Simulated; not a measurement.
# Zr2In: the cost of one run

Computed with an electronic-structure code (DFT PBE, scalar-relativistic, plane waves, PAW, unless a step's input says otherwise).

### Step 1. The starting structure

The structure is cubic, space group Fd-3m (No. 227). Conventional cell: a = 7.706 Å, b = 7.706 Å, c = 7.706 Å, α = 90.00°, β = 90.00°, γ = 90.00°. Zr (site symmetry -3m) has 6 Zr at 2.72 Å as nearest neighbours. In (site symmetry -43m) is surrounded by 12 Zr at 3.19 Å and 4 In at 3.34 Å.

Structure file:

```
CELL_PARAMETERS angstrom
0.00000 3.85310 3.85310
3.85310 0.00000 3.85310
3.85310 3.85310 0.00000
ATOMIC_POSITIONS crystal
Zr 0.62500 0.62500 0.62500
Zr 0.12500 0.62500 0.62500
Zr 0.62500 0.62500 0.12500
Zr 0.62500 0.12500 0.62500
In 0.00000 0.00000 0.00000
In 0.25000 0.25000 0.25000
```

This is candidate A: cubic Laves (C15) type (Fd-3m, No. 227).

(A quick probe on a coarse mesh, which set the mesh and smearing, is not shown.)

### Step 3. Rough relaxation on the coarse mesh (candidate A)

input.yaml

```yaml
crystal:
  lattice:
    - [0.0, 3.8531015273, 3.8531015273]
    - [3.8531015273, 0.0, 3.8531015273]
    - [3.8531015273, 3.8531015273, 0.0]
  atoms:
    - { symbol: Zr, position: [0.625, 0.625, 0.625] }
    - { symbol: Zr, position: [0.125, 0.625, 0.625] }
    - { symbol: Zr, position: [0.625, 0.625, 0.125] }
    - { symbol: Zr, position: [0.625, 0.125, 0.625] }
    - { symbol: In, position: [0.0, 0.0, 0.0] }
    - { symbol: In, position: [0.25, 0.25, 0.25] }
basis:
  ecutwfc: 420
kpoints:
  mp_grid: { grid: [4, 4, 4] }
hamiltonian:
  xc: pbe
scf:
  occupations: { method: gaussian, width: 0.1 }
  lower_state_search: "off"
output:
  forces: true
  stress: true
  eigenvalues: true
relax:
  adjacent_minimum: "off"
  f_tol: 0.04
  max_steps: 70
  cell: { stress_tol: 0.4 }
```

Started as:

```bash
$ dft run input.yaml --threads 1 --pin off --max-ram 2560MiB --backend cpu --events-out ev --progress --plain --runs-dir out
```

What time and memory should one allow on 1 thread of Intel Xeon Platinum 8488C (Sapphire Rapids), shared host?

About 15 s, with a peak of 0.45 GiB.
